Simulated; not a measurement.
# H4O2Sn: molecular dynamics, part 2 of 2

Aim: follow the molecule's vibrations and see whether its bonds hold. The start is relaxed first. Runs: 166 steps of 1 fs under a Nosé-Hoover thermostat at 700 K; 40 steps of 2 fs at constant energy, with velocities drawn for 300 K; 166 steps of 0.5 fs under a Nosé-Hoover thermostat at 400 K. SMILES of the start: [OH][SnH2][OH].

RKS B3LYP/def2-SVP. Earlier steps stand in the parts before.

## 10. Snapshots as a file

Extended XYZ, with forces in eV/Å:

```xyz
7
time_fs=10.0 T=151 dE=0.0996
Sn   -0.053    0.037    0.134   -0.452   -0.879   -0.139
H    -0.251    0.113    1.824    0.140    0.067    0.169
O     1.835   -0.473   -0.259    0.105    0.057   -0.519
H     1.996   -0.356   -1.219    0.007   -0.109    0.575
H    -0.368    1.464   -0.743   -0.258    0.011   -0.160
O    -1.228   -1.528   -0.484    0.637    0.418    0.278
H    -0.877   -2.348   -0.080   -0.180    0.435   -0.204
7
time_fs=20.0 T=99 dE=0.1325
Sn   -0.054    0.041    0.134   -0.541   -0.463    0.054
H    -0.301    0.094    1.859    0.233    0.097   -0.340
O     1.824   -0.506   -0.269   -0.023    0.031    0.133
H     2.056   -0.214   -1.161    0.073   -0.036   -0.019
H    -0.337    1.519   -0.755   -0.166   -0.439    0.136
O    -1.215   -1.538   -0.474    0.472    0.843    0.078
H    -0.752   -2.337   -0.178   -0.047   -0.033   -0.041
7
time_fs=30.0 T=207 dE=0.0652
Sn   -0.060    0.040    0.134    0.277   -0.516   -0.119
H    -0.172    0.162    1.810    0.032    0.067    0.445
O     1.812   -0.535   -0.274   -0.186   -0.103    0.526
H     2.162   -0.127   -1.066    0.159    0.183   -0.455
H    -0.496    1.383   -0.776   -0.183    0.369   -0.299
O    -1.175   -1.503   -0.460   -0.270    0.404   -0.145
H    -0.687   -2.318   -0.320    0.172   -0.403    0.046
7
time_fs=40.0 T=92 dE=0.1384
Sn   -0.063    0.037    0.134    0.531    1.117    0.325
H    -0.001    0.278    1.865   -0.162   -0.073   -0.401
O     1.802   -0.558   -0.274    0.199    0.314   -0.254
H     2.242   -0.072   -0.993   -0.198   -0.183    0.181
H    -0.734    1.314   -0.871    0.336   -0.229    0.355
O    -1.139   -1.468   -0.451   -0.630   -1.131   -0.285
H    -0.663   -2.314   -0.474   -0.076    0.186    0.080
7
time_fs=50.0 T=66 dE=0.1544
Sn   -0.063    0.041    0.136    0.473    0.205    0.000
H     0.040    0.353    1.802   -0.175   -0.082    0.282
O     1.794   -0.570   -0.276    0.283    0.362   -0.349
H     2.266   -0.054   -0.955   -0.240   -0.236    0.210
H    -0.778    1.243   -0.821    0.088    0.399   -0.162
O    -1.141   -1.484   -0.456   -0.271   -0.956   -0.126
H    -0.627   -2.305   -0.564   -0.158    0.307    0.144
7
time_fs=60.0 T=158 dE=0.0942
Sn   -0.059    0.047    0.137   -0.385   -0.280   -0.228
H    -0.079    0.330    1.836   -0.060   -0.145   -0.062
O     1.792   -0.573   -0.283   -0.189   -0.120    0.368
H     2.238   -0.070   -0.965    0.180    0.235   -0.398
H    -0.662    1.374   -0.798    0.177   -0.106    0.041
O    -1.168   -1.535   -0.466    0.113    0.706    0.287
H    -0.577   -2.289   -0.563    0.164   -0.290   -0.009
7
time_fs=70.0 T=128 dE=0.1131
Sn   -0.058    0.051    0.138   -0.551   -0.685   -0.119
H    -0.263    0.184    1.854    0.125    0.011   -0.249
O     1.793   -0.569   -0.287   -0.022    0.002    0.249
H     2.172   -0.094   -1.036    0.046    0.057   -0.137
H    -0.407    1.484   -0.779   -0.059   -0.258    0.071
O    -1.179   -1.564   -0.463    0.335    1.089    0.244
H    -0.555   -2.297   -0.536    0.126   -0.215   -0.059
7
time_fs=80.0 T=66 dE=0.1562
Sn   -0.060    0.049    0.136    0.015   -0.998   -0.215
H    -0.343    0.064    1.796    0.106    0.206    0.439
O     1.796   -0.559   -0.284    0.240    0.261   -0.326
H     2.091   -0.141   -1.118   -0.104   -0.265    0.476
H    -0.245    1.464   -0.766   -0.332    0.278   -0.244
O    -1.163   -1.543   -0.447    0.293    0.151   -0.126
H    -0.567   -2.312   -0.540   -0.217    0.367   -0.004
```

On run 2: The temperature starts at 300 K and averages 100 K in the second half, where it ranges from 36 to 160 K. The total energy strays from its start by at most 0.92 meV/atom, 7.4 % of the mean kinetic energy, which is poor: the step of 2 fs is too long for the fastest motion. The bonding pattern survives the run.

## 11. Run 3

166 steps of 0.5 fs under a Nosé-Hoover thermostat at 400 K, from the relaxed start.

The input, input.yaml:

```yaml
crystal:
  periodic: [false, false, false]
  atoms:
    - { symbol: Sn, position_ang: [-0.054855, 0.026632, 0.133416] }
    - { symbol: H, position_ang: [-0.071536, 0.187475, 1.839445] }
    - { symbol: O, position_ang: [1.8474, -0.440639, -0.251395] }
    - { symbol: H, position_ang: [2.015653, -0.542211, -1.198914] }
    - { symbol: H, position_ang: [-0.59685, 1.345897, -0.81653] }
    - { symbol: O, position_ang: [-1.214103, -1.475163, -0.487658] }
    - { symbol: H, position_ang: [-1.033309, -2.298691, -0.012765] }
basis:
  gaussian: { orbitals: def2-SVP }
hamiltonian:
  xc: b3lyp
md:
  timestep: 0.5
  n_steps: 166
  ensemble: nvt_nose_hoover
  temperature: 400.0
  initial_velocities: maxwell_boltzmann
  seed: 775319
  nose_hoover: { tau: 50.0, chain_length: 1 }
```

Run with:

```bash
$ dft run input.yaml --threads 2 --pin off --max-ram 3072MiB --backend cpu --events-out ev --progress --plain --runs-dir out
```

What it wrote, cut to the lines that bear on the results:

```text
Warning: RAYON_NUM_THREADS=2 ignored (pool sized by the plan → 2); use --threads N
[...]
Functional definition: B3LYP
[...]
867 factors; integrals over basis functions are off by at most 2.8e-4 eV
[...]
mean field -9989.34680854 eV, -367.1017241914 hartree, gradient 6.4e-6 eV, S^2 0.000000; 0 other end points of the search recorded, 0 dependent functions left out
[...]
reference -9989.34704883 eV, -367.1017330220 hartree; 21, 21 occupied and 53, 53 virtual orbitals, 867 factors
md step     0: t =     0.00 fs  T =   400.0 K  F+E_penalty+E_count = -9989.34680854 eV  E_kin = 0.258520 eV  conserved = -9989.08828854 eV  (26 SCF iters)
[...]
md step    21: t =    10.50 fs  T =   212.4 K  F+E_penalty+E_count = -9989.22366843 eV  E_kin = 0.137306 eV  conserved = -9989.08752577 eV  (30 SCF iters)
[...]
md step    42: t =    21.00 fs  T =   229.8 K  F+E_penalty+E_count = -9989.22990218 eV  E_kin = 0.148525 eV  conserved = -9989.08809615 eV  (25 SCF iters)
[...]
md step    63: t =    31.50 fs  T =   227.0 K  F+E_penalty+E_count = -9989.21498803 eV  E_kin = 0.146708 eV  conserved = -9989.08768956 eV  (25 SCF iters)
[...]
md step    82: t =    41.00 fs  T =   189.8 K  F+E_penalty+E_count = -9989.17543812 eV  E_kin = 0.122687 eV  conserved = -9989.08747741 eV  (25 SCF iters)
md step    83: t =    41.50 fs  T =   193.1 K  F+E_penalty+E_count = -9989.17681494 eV  E_kin = 0.124800 eV  conserved = -9989.08753268 eV  (25 SCF iters)
```

## 12. The log goes on: dynamics from the start

The log, continued, cut to the lines that bear on the results:

```text
md step    84: t =    42.00 fs  T =   203.2 K  F+E_penalty+E_count = -9989.18271164 eV  E_kin = 0.131349 eV  conserved = -9989.08771155 eV  (25 SCF iters)
[...]
md step   104: t =    52.00 fs  T =   237.9 K  F+E_penalty+E_count = -9989.18645071 eV  E_kin = 0.153747 eV  conserved = -9989.08820707 eV  (30 SCF iters)
[...]
md step   124: t =    62.00 fs  T =   247.5 K  F+E_penalty+E_count = -9989.16385833 eV  E_kin = 0.159983 eV  conserved = -9989.08775313 eV  (30 SCF iters)
[...]
md step   144: t =    72.00 fs  T =   307.4 K  F+E_penalty+E_count = -9989.16533097 eV  E_kin = 0.198663 eV  conserved = -9989.08730781 eV  (29 SCF iters)
[...]
md step   164: t =    82.00 fs  T =   247.5 K  F+E_penalty+E_count = -9989.08016852 eV  E_kin = 0.159968 eV  conserved = -9989.08793309 eV  (30 SCF iters)
[...]
md step   165: t =    82.50 fs  T =   239.1 K  F+E_penalty+E_count = -9989.07278208 eV  E_kin = 0.154538 eV  conserved = -9989.08797725 eV  (30 SCF iters)
[...]
md step   166: t =    83.00 fs  T =   221.2 K  F+E_penalty+E_count = -9989.05907011 eV  E_kin = 0.142933 eV  conserved = -9989.08777418 eV  (27 SCF iters)
Total energy: -9989.05931210 eV, -367.0911588920 hartree
Atom 0 at    -0.065425     0.046894     0.161201 Å, force     0.934856    -1.008744     0.552099 eV/Å
Atom 1 at     0.198376     0.177299     1.910986 Å, force    -0.531510    -0.041554    -0.519165 eV/Å
Atom 2 at     1.745442    -0.511310    -0.442128 Å, force     0.388288     0.097805    -0.093879 eV/Å
Atom 3 at     2.254557    -1.100137     0.144585 Å, force    -0.470233     0.302667    -0.139240 eV/Å
Atom 4 at    -0.547586     1.379659    -0.736808 Å, force    -0.111859     0.469428    -0.172138 eV/Å
Atom 5 at    -1.009637    -1.564694    -0.573434 Å, force    -0.877760     0.119621     0.495156 eV/Å
Atom 6 at    -1.973537    -1.607873    -0.390947 Å, force     0.668218     0.060777    -0.122832 eV/Å
Dipole moment:    -0.399154     0.246038     0.490603 e Å
```

Wall time 4.6 min (2 threads of Arm Neoverse V1, shared host); peak memory 0.17 GiB.

## 13. What the atoms did

The trajectory, every 9 steps (energies from step 0):

| time (fs) | T (K) | potential energy change (meV/atom) | conserved energy change (meV/atom) |
| --- | --- | --- | --- |
| 0.0 | 400 | 0.0 | 0.00 |
| 4.5 | 327 | 6.8 | 0.03 |
| 9.0 | 267 | 12.4 | 0.02 |
| 13.5 | 183 | 20.4 | 0.05 |
| 18.0 | 225 | 16.8 | 0.03 |
| 22.5 | 222 | 17.7 | 0.07 |
| 27.0 | 256 | 15.2 | 0.05 |
| 31.5 | 227 | 18.8 | 0.09 |
| 36.0 | 235 | 19.1 | 0.08 |
| 40.5 | 195 | 23.9 | 0.10 |
| 45.0 | 189 | 25.6 | 0.11 |
| 49.5 | 168 | 28.7 | 0.12 |
| 54.0 | 217 | 25.7 | 0.12 |
| 58.5 | 205 | 28.6 | 0.13 |
| 63.0 | 223 | 28.9 | 0.14 |
| 67.5 | 220 | 31.2 | 0.15 |
| 72.0 | 307 | 25.9 | 0.14 |
| 76.5 | 293 | 30.4 | 0.14 |
| 81.0 | 247 | 37.7 | 0.14 |
| 83.0 | 221 | 41.1 | 0.07 |

time (fs), T (K) and a bar:
```
      0.0        400 ##############################
      3.5        350 ########################
      7.0        271 ##############
     11.0        203 #####
     14.5        165 
     18.0        225 ########
     21.5        232 #########
     25.5        264 #############
     29.0        241 ##########
     32.5        219 #######
     36.0        235 #########
     39.5        218 #######
     43.5        227 ########
     47.0        193 ####
     50.5        186 ###
     54.0        217 #######
     57.5        216 ######
     61.5        262 ############
     65.0        240 ##########
     68.5        264 #############
     72.0        307 ##################
     76.0        288 ################
     79.5        292 ################
     83.0        221 #######
```

## 14. Snapshots as a file

Extended XYZ, with forces in eV/Å:

```xyz
7
time_fs=10.5 T=212 dE=0.1231
Sn   -0.053    0.027    0.138   -0.376    0.237    0.226
H    -0.020    0.278    1.861   -0.013   -0.143   -0.329
O     1.827   -0.432   -0.268    0.143    0.487    1.020
H     1.993   -0.815   -1.118    0.062   -0.409   -1.045
H    -0.835    1.241   -0.773    0.279    0.292   -0.109
O    -1.178   -1.478   -0.525    0.055    0.254   -0.142
H    -1.299   -2.105    0.184   -0.151   -0.719    0.379
7
time_fs=21.0 T=230 dE=0.1169
Sn   -0.055    0.029    0.142   -0.529    0.366   -0.607
H     0.011    0.266    1.806   -0.100   -0.004    0.527
O     1.829   -0.423   -0.288    0.053    0.108    0.061
H     1.847   -1.029   -1.036    0.128   -0.165   -0.287
H    -0.776    1.326   -0.778    0.390   -0.166    0.146
O    -1.146   -1.501   -0.536    0.051    0.022    0.027
H    -1.585   -2.011    0.154    0.007   -0.161    0.133
7
time_fs=31.0 T=238 dE=0.1239
Sn   -0.059    0.033    0.145    0.258   -0.256    0.656
H    -0.060    0.198    1.896   -0.147   -0.074   -0.476
O     1.835   -0.422   -0.320   -0.339   -0.646   -0.448
H     1.790   -1.179   -0.945    0.221    0.469    0.374
H    -0.449    1.418   -0.753   -0.214    0.210   -0.150
O    -1.117   -1.531   -0.533   -0.263   -0.055    0.252
H    -1.768   -1.947    0.067    0.485    0.353   -0.208
7
time_fs=41.5 T=193 dE=0.1700
Sn   -0.063    0.037    0.150    0.652   -0.090   -0.697
H    -0.281    0.081    1.837   -0.007    0.071    0.265
O     1.823   -0.432   -0.360   -0.094   -0.945   -0.342
H     1.902   -1.309   -0.819   -0.235    0.996    0.625
H    -0.228    1.525   -0.738   -0.286   -0.276    0.195
O    -1.082   -1.553   -0.532   -0.707    0.089    0.483
H    -1.840   -1.769    0.060    0.675    0.155   -0.528
7
time_fs=52.0 T=238 dE=0.1604
Sn   -0.061    0.040    0.151    0.293   -0.241   -0.011
H    -0.484    0.020    1.833    0.254    0.098   -0.019
O     1.796   -0.444   -0.394    0.031   -0.094    0.123
H     1.913   -1.396   -0.559   -0.164    0.254    0.142
H    -0.293    1.538   -0.638   -0.112    0.042   -0.068
O    -1.049   -1.558   -0.530   -0.202    0.191   -0.082
H    -1.855   -1.621    0.002   -0.099   -0.249   -0.086
7
time_fs=62.0 T=248 dE=0.1830
Sn   -0.058    0.040    0.153   -0.727    0.285    0.415
H    -0.467    0.049    1.851    0.337    0.030   -0.124
O     1.767   -0.455   -0.417    0.047    0.631    0.067
H     1.819   -1.387   -0.213    0.376   -0.800    0.006
H    -0.467    1.537   -0.577    0.089   -0.018   -0.145
O    -1.030   -1.552   -0.533    0.635   -0.026   -0.583
H    -1.896   -1.670   -0.157   -0.757   -0.102    0.363
7
time_fs=72.5 T=319 dE=0.1763
Sn   -0.059    0.043    0.156   -0.725    0.170   -0.334
H    -0.154    0.115    1.857   -0.019   -0.010    0.308
O     1.744   -0.482   -0.429    0.122    1.042   -0.537
H     1.970   -1.282    0.024    0.413   -0.985    0.426
H    -0.590    1.497   -0.638    0.248   -0.278    0.072
O    -1.019   -1.554   -0.550    0.646    0.009   -0.216
H    -1.927   -1.722   -0.317   -0.685    0.051    0.281
7
time_fs=83.0 T=221 dE=0.2877
Sn   -0.065    0.047    0.161    0.935   -1.009    0.552
H     0.198    0.177    1.911   -0.531   -0.042   -0.519
O     1.745   -0.511   -0.442    0.388    0.098   -0.094
H     2.255   -1.100    0.145   -0.470    0.303   -0.139
H    -0.548    1.380   -0.737   -0.112    0.469   -0.172
O    -1.010   -1.565   -0.573   -0.878    0.120    0.495
H    -1.974   -1.608   -0.391    0.668    0.061   -0.123
```

On run 3: Against a set 400 K the second half averages 245 K, going from 193 to 221 K over that half; 27 meV/atom has gone into potential energy, and a thermostat that acts over some 50 fs has not made it up in 83 fs. The conserved energy strays from its start by at most 0.17 meV/atom, 0.8 % of the mean kinetic energy, so a step of 0.5 fs is short enough over this time. The bonds all hold.

## 15. What came out

This closing draws on all 2 parts.

| quantity | value |
| --- | --- |
| relaxation of the start | 14 moves, 0.228 eV lower |
| run 1: length | 166 steps of 1 fs |
| run 1: temperature, first and last step | 700 and 731 K |
| run 1: temperature, second half | mean 702 K, from 511 to 925 K |
| run 1: potential energy, second half | +40 meV/atom from this run's first step |
| run 1: largest change of the conserved energy | 1.04 meV/atom |
| run 1: bonds formed or broken | 0 |
| run 2: length | 40 steps of 2 fs |
| run 2: temperature, first and last step | 300 and 66 K |
| run 2: temperature, second half | mean 100 K, from 36 to 160 K |
| run 2: potential energy, second half | +19 meV/atom from this run's first step |
| run 2: largest change of the total energy | 0.92 meV/atom |
| run 2: bonds formed or broken | 0 |
| run 3: length | 166 steps of 0.5 fs |
| run 3: temperature, first and last step | 400 and 221 K |
| run 3: temperature, second half | mean 245 K, from 168 to 339 K |
| run 3: potential energy, second half | +27 meV/atom from this run's first step |
| run 3: largest change of the conserved energy | 0.17 meV/atom |
| run 3: bonds formed or broken | 0 |

What this shows: Mean temperatures of the second halves: 702 K, 100 K, 245 K. No bond formed or broke in any run. Averages from a run of 83 fs with 7 atoms are rough. The nuclei move classically, without zero-point motion, which matters most for hydrogen.
